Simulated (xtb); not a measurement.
# CH5InN2 (SMILES N/C=[N]\[InH2]): levels of theory compared

We compute a comparison of 3 runs (GFN2-xTB, GFN0-xTB, GFN1-xTB) of CH5InN2. 

Program for the calculation: xtb 6.7.1.

2 further runs of the same task are left out: 1 that didn't finish, 1 set aside as unsound or not needed.

## Step 1: Starting point

CH5InN2: 9 atoms, total charge 0, spin state singlet. SMILES: `N/C=[N]\[InH2]`. Geometry: a GFN2-xTB relaxation, a rough one for these elements and not checked as a minimum. This is one conformer, not always the lowest.

Bond lengths: N1–C2 1.360 Å, C2–N3 1.259 Å, N3–In4 2.073 Å, N1–H5 1.006 Å, N1–H6 1.012 Å, C2–H7 1.095 Å, In4–H8 1.716 Å, In4–H9 1.766 Å. Angles: N1–C2–N3 127.5°, C2–N3–In4 124.2°, N1–C2–H7 113.1°, N3–C2–H7 119.4°, C2–N1–H5 121.2°, C2–N1–H6 117.3°, N3–In4–H8 114.7°, N3–In4–H9 129.4°, H5–N1–H6 118.4°, H8–In4–H9 115.9°.

## Step 2: Energy and forces at GFN2-xTB (run 1)

start.xyz reads:

```xyz
9

N      0.303270     1.348900    -0.609350
C      1.052460     0.216100    -0.679520
N      0.773030    -0.917800    -0.208550
In    -0.942150    -1.337930     0.878180
H      0.682090     2.240780    -0.878780
H     -0.506200     1.333990    -0.002120
H      1.976820     0.346870    -1.250860
H     -1.136190    -2.989660     1.301580
H     -2.203130    -0.241240     1.449420
```

On the command line:

```sh
$ xtb --json --grad -P 1 -- start.xyz > xtb.out
```

The program printed:

```text
* xtb version 6.7.1
[...]
          :  # basis functions                  27          :
[...]
          :  # electrons                        22          :
[...]
          :  Hamiltonian                  GFN2-xTB          :
[...]
          :  net charge                          0          :
          :  unpaired electrons                  0          :
[...]
   *** convergence criteria satisfied after 12 iterations ***
[...]
         ::                     SUMMARY                     ::
         :::::::::::::::::::::::::::::::::::::::::::::::::::::
         :: total energy             -11.692175834066 Eh    ::
         :: gradient norm              0.000752655666 Eh/a0 ::
         :: HOMO-LUMO gap              3.258035212826 eV    ::
         ::.................................................::
         :: SCC energy               -11.822856911885 Eh    ::
         :: -> isotropic ES            0.028283840872 Eh    ::
         :: -> anisotropic ES          0.006599835406 Eh    ::
         :: -> anisotropic XC          0.007074028228 Eh    ::
         :: -> dispersion             -0.004629259276 Eh    ::
         :: repulsion energy           0.130681077819 Eh    ::
         :: add. restraining           0.000000000000 Eh    ::
         :: total charge               0.000000000000 e     ::
         :::::::::::::::::::::::::::::::::::::::::::::::::::::
[...]
        11        2.0000           -0.3634900              -9.8911 (HOMO)
        12                         -0.2437594              -6.6330 (LUMO)
[...]
     #   Z          covCN         q      C6AA      α(0)
     1   7 N        2.639    -0.253    26.584     7.658
     2   6 C        2.876     0.153    24.675     8.143
     3   7 N        1.714    -0.312    28.834     7.941
     4  49 In       2.726     0.174   275.416    31.345
     5   1 H        0.860     0.172     1.260     1.758
     6   1 H        0.860     0.195     1.132     1.667
     7   1 H        0.924     0.042     2.419     2.432
     8   1 H        0.903    -0.064     4.465     3.306
     9   1 H        0.889    -0.106     5.813     3.773
[...]
     #   Z sym  total        # sym  WBO       # sym  WBO       # sym  WBO
 ---------------------------------------------------------------------------
     1   7 N    3.354 --     2 C    1.213     5 H    0.949     6 H    0.915
                             3 N    0.198
     2   6 C    3.968 --     3 N    1.762     1 N    1.213     7 H    0.925
     3   7 N    3.223 --     2 C    1.762     4 In   0.976     1 N    0.198
                             9 H    0.134     8 H    0.128
     4  49 In   2.595 --     3 N    0.976     8 H    0.721     9 H    0.711
     5   1 H    0.970 --     1 N    0.949
     6   1 H    0.962 --     1 N    0.915
     7   1 H    0.998 --     2 C    0.925
     8   1 H    0.996 --     4 In   0.721     9 H    0.129     3 N    0.128
     9   1 H    0.989 --     4 In   0.711     3 N    0.134     8 H    0.129
 ---------------------------------------------------------------------------
[...]
molecular dipole:
                 x           y           z       tot (Debye)
 q only:        0.169       1.179      -0.331
   full:        0.080       1.543      -0.270       3.987
molecular quadrupole (traceless):
[...]
          | TOTAL ENERGY              -11.692175834066 Eh   |
          | GRADIENT NORM               0.000752655666 Eh/α |
          | HOMO-LUMO GAP               3.258035212826 eV   |
           -------------------------------------------------
[...]
```

Standard error:

```text
normal termination of xtb
```

It took 0.029 s on 1 thread of AMD EPYC 9R45 (Zen 5), shared host.

## Step 3: Energy and forces at GFN0-xTB (run 2)

.CHRG reads:

```
0
```

.UHF reads:

```
0
```

struc.xyz reads:

```xyz
9

N      0.30327     1.34890    -0.60935
C      1.05246     0.21610    -0.67952
N      0.77303    -0.91780    -0.20855
In    -0.94215    -1.33793     0.87818
H      0.68209     2.24078    -0.87878
H     -0.50620     1.33399    -0.00212
H      1.97682     0.34687    -1.25086
H     -1.13619    -2.98966     1.30158
H     -2.20313    -0.24124     1.44942
```

On the command line:

```sh
$ xtb --gfn 0 --grad -- struc.xyz > run.log 2> xtb.err
```

The program printed, shortened:

```text
* xtb version 6.7.1
[...]
          :  # basis functions                  32          :
[...]
          :  # electrons                        22          :
[...]
 Zeroth order Hamiltonian       ...        0 min,  0.000 sec ( 14.274%)
[...]
         ::                     SUMMARY                     ::
         :::::::::::::::::::::::::::::::::::::::::::::::::::::
         :: total energy             -12.073233244702 Eh    ::
         :: gradient norm              0.058825185266 Eh/a0 ::
         :: HOMO-LUMO gap              3.699070707429 eV    ::
         ::.................................................::
         :: H0 energy                -12.031149948541 Eh    ::
         :: repulsion energy           0.133577473300 Eh    ::
         :: electrostat energy        -0.151182140412 Eh    ::
         :: -> Gsolv                   0.000000000000 Eh    ::
         ::    -> Gsasa                0.000000000000 Eh    ::
         ::    -> Gshift               0.000000000000 Eh    ::
         :: dispersion energy         -0.001945396644 Eh    ::
         :: short-range corr.         -0.022533232406 Eh    ::
         :: add. restraining           0.000000000000 Eh    ::
         :: total charge               0.000000000000 e     ::
         :::::::::::::::::::::::::::::::::::::::::::::::::::::
[...]
        11        2.0000           -0.4279264             -11.6445 (HOMO)
        12                         -0.2919880              -7.9454 (LUMO)
[...]
          | TOTAL ENERGY              -12.073233244702 Eh   |
          | GRADIENT NORM               0.058825185266 Eh/α |
          | HOMO-LUMO GAP               3.699070707429 eV   |
           -------------------------------------------------
[...]
```

Standard error:

```text
normal termination of xtb
```

Wall time 0.03 s (1 thread of AMD EPYC 9R45 (Zen 5), shared host).

## Step 4: Energy and forces at GFN1-xTB (run 3)

coord reads:

```
$coord
      0.573097241815      2.549051569508     -1.151504614041  n
      1.988861157124      0.408369815532     -1.284106696206  c
      1.460814986119     -1.734390637182     -0.394102383291  n
     -1.780405468316     -2.528321273921      1.659519688124  in
      1.288963292346      4.234460505539     -1.660653523799  h
     -0.956579364286      2.520875752990     -0.004006219384  h
      3.735648397683      0.655489300849     -2.363782820249  h
     -2.147087925539     -5.649638605749      2.459629729290  h
     -4.163312316947     -0.455877530305      2.739006839555  h
$end
```

On the command line:

```sh
$ xtb --gfn1 --grad --json -- coord | tee out.txt
```

The program printed, shortened:

```text
* xtb version 6.7.1
[...]
[WARNING] Please study the warnings concerning your input carefully
-1- prog_main_parseArguments: The use of '--gfn1' is discouraged, please use '--gfn 1' next time
########################################################################
[...]
          :  # basis functions                  32          :
[...]
          :  # electrons                        22          :
[...]
          :  Hamiltonian                  GFN1-xTB          :
[...]
          :  net charge                          0          :
          :  unpaired electrons                  0          :
[...]
   *** convergence criteria satisfied after 10 iterations ***
[...]
         ::                     SUMMARY                     ::
         :::::::::::::::::::::::::::::::::::::::::::::::::::::
         :: total energy             -12.681688239280 Eh    ::
         :: gradient norm              0.036535202903 Eh/a0 ::
         :: HOMO-LUMO gap              4.007488888871 eV    ::
         ::.................................................::
         :: SCC energy               -12.809366390613 Eh    ::
         :: -> electrostatic           0.045506887660 Eh    ::
         :: repulsion energy           0.130222959031 Eh    ::
         :: dispersion energy         -0.002544807698 Eh    ::
         :: halogen bond corr.         0.000000000000 Eh    ::
         :: add. restraining           0.000000000000 Eh    ::
         :: total charge               0.000000000000 e     ::
         :::::::::::::::::::::::::::::::::::::::::::::::::::::
[...]
        11        2.0000           -0.3494251              -9.5083 (HOMO)
        12                         -0.2021526              -5.5009 (LUMO)
[...]
          | TOTAL ENERGY              -12.681688239280 Eh   |
          | GRADIENT NORM               0.036535202903 Eh/α |
          | HOMO-LUMO GAP               4.007488888871 eV   |
           -------------------------------------------------
[...]
```

Standard error:

```text
normal termination of xtb
```

Wall time 0.025 s (1 thread of AMD EPYC 9R45 (Zen 5), shared host).

## Step 5: Overview of the runs

| run | level | energy (Eh) | dipole moment (D) | HOMO energy (eV) | LUMO energy (eV) | wall time |
| --- | --- | --- | --- | --- | --- | --- |
| 1 | GFN2-xTB | -11.692176 | 3.99 | -9.89 | -6.63 | 0.029 s |
| 2 | GFN0-xTB | -12.073233 | 5.97 | -11.64 | -7.95 | 0.03 s |
| 3 | GFN1-xTB | -12.681688 | 3.97 | -9.51 | -5.50 | 0.025 s |

## Step 6: Results

```
                       quantity         value
            run 3: total energy  -12.68169 Eh
           run 3: dipole moment        3.97 D
             run 3: HOMO energy      -9.51 eV
             run 3: LUMO energy      -5.50 eV
           run 3: HOMO–LUMO gap       4.01 eV
       run 3: dispersion energy  -6.68 kJ/mol
run 3: largest force on an atom    1.054 eV/Å
```

The dipole moment (its size) runs from 3.97 D (GFN1-xTB) to 5.97 D (GFN0-xTB). The HOMO–LUMO gap runs from 3.26 eV (GFN2-xTB) to 4.01 eV (GFN1-xTB). Force-field and semi-empirical energies have zeros of their own, so their totals don't compare. All runs together took 0.084 s, the longest 0.03 s.
